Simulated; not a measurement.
# Cs3B2H9: from a guess to a relaxed structure, part 4 of 4

Aim: relax a trial structure of Cs3B2H9 and see where it ends.

DFT PBE, scalar-relativistic, plane waves, PAW. The steps go on from the part before.

## (6) Variant: occupations.method tetrahedron, width left out

Input file input.yaml:

```yaml
crystal:
  lattice:
    - [2.9264084844, 1.6895627262, 8.0713878294]
    - [-2.9264084844, 1.6895627262, 8.0713878294]
    - [0.0, -3.3791254524, 8.0713878294]
  atoms:
    - { symbol: Cs, position: [0.0, 0.0, 0.0] }
    - { symbol: Cs, position: [0.7556609898, 0.7556609898, 0.7556609898] }
    - { symbol: Cs, position: [0.2443390102, 0.2443390102, 0.2443390102] }
    - { symbol: B, position: [0.3974504967, 0.3974504967, 0.3974504967] }
    - { symbol: B, position: [0.6025495033, 0.6025495033, 0.6025495033] }
    - { symbol: H, position: [0.5, 0.0, 0.5] }
    - { symbol: H, position: [0.5, 0.5, 0.0] }
    - { symbol: H, position: [0.0, 0.5, 0.5] }
    - { symbol: H, position: [0.2972320635, 0.6431091062, 0.2972320635] }
    - { symbol: H, position: [0.2972320635, 0.2972320635, 0.6431091062] }
    - { symbol: H, position: [0.6431091062, 0.2972320635, 0.2972320635] }
    - { symbol: H, position: [0.7027679365, 0.3568908938, 0.7027679365] }
    - { symbol: H, position: [0.7027679365, 0.7027679365, 0.3568908938] }
    - { symbol: H, position: [0.3568908938, 0.7027679365, 0.7027679365] }
basis:
  ecutwfc: 420
kpoints:
  mp_grid: { grid: [6, 6, 6] }
hamiltonian:
  xc: pbe
scf:
  occupations: { method: tetrahedron }
output:
  forces: true
  eigenvalues: true
  stress: true
```

Command:

```bash
> dft run input.yaml --threads 1 --pin off --max-ram 2560MiB --backend cpu --events-out ev --progress --plain --runs-dir out
```

The program printed, shortened:

```text
Warning: output.forces, output.stress, relax.cell or npt_langevin: where a Kohn–Sham band that disperses or a degenerate level is filled in part under the method tetrahedron, the forces or the stress that this run publishes need not agree with its energy (scf.occupations.method in the [...]
Warning: RAYON_NUM_THREADS=1 ignored (pool sized by the plan → 1); use --threads N
[...]
Pseudopotentials: kind: paw
Pseudopotential: Cs, paw, valence charge 9, recommended cutoff 420 eV (normal), Cs.paw
Pseudopotential: B, paw, valence charge 3, recommended cutoff 420 eV (normal), B.paw
[...]
  atom   2  Cs     0.00000000     0.00000000     0.00197033
  atom   3  Cs     0.00000000    -0.00000000    -0.00197033
  atom   4  B      0.00000000    -0.00000000     0.00107856
  atom   5  B      0.00000000     0.00000000    -0.00107856
  atom   6  H     -0.00000000    -0.00000000    -0.00000000
  atom   7  H     -0.00000000     0.00000000    -0.00000000
  atom   8  H      0.00000000     0.00000000     0.00000000
[...]
--- Stress (GPa, compression-positive) ---
        0.005386      -0.000000       0.000000
       -0.000000       0.005386      -0.000000
        0.000000       0.000000       0.026246
  P = ⅓ Tr σ = 0.0123 GPa (0.123 kbar)
--- Band table (eV; the first three rows and the last of 32) ---
[...]
```

Run time: 15 s. Hardware: 1 thread of Intel Xeon at 2.70GHz, shared host; peak memory 0.57 GiB.

```tsv
run	ending	energy change	pressure (GPa)	gap (eV)	force (eV/Å)	cycles	time
step 5	converged	0	0.0	0.41	0.00	-	1.8 min
variant	converged	0.0 meV/atom (σ→0)	0.0	0.41	0.00	7	15 s
```

The changed input (smearing) leaves the energy the same to the digits printed.

## (7) Results

The summary covers parts 1 to 4. Changes of volume or cell count from the first structure of part 1.

```
                                                              quantity                                                                        value
                                symmetry at the end (tolerance 0.02 Å)                                                   space group R-3m (No. 166)
                                                     conventional cell  a = 5.853 Å, b = 5.853 Å, c = 24.214 Å, α = 90.00°, β = 90.00°, γ = 120.00°
                                                                volume                                                                17.10 Å³/atom
energy over the elements (uncorrected; H, N, O, F and Cl as molecules)                                                                +0.05 eV/atom
                                                       gap on the mesh                                                                      0.41 eV
```

What this shows: The space group R-3m (No. 166) is kept, and the volume per atom shrinks by 40.5 % from the first guess. The formation energy is positive, so the separate elements lie lower. No finished test with a distortion of lower symmetry is shown, so the end may be a saddle point.
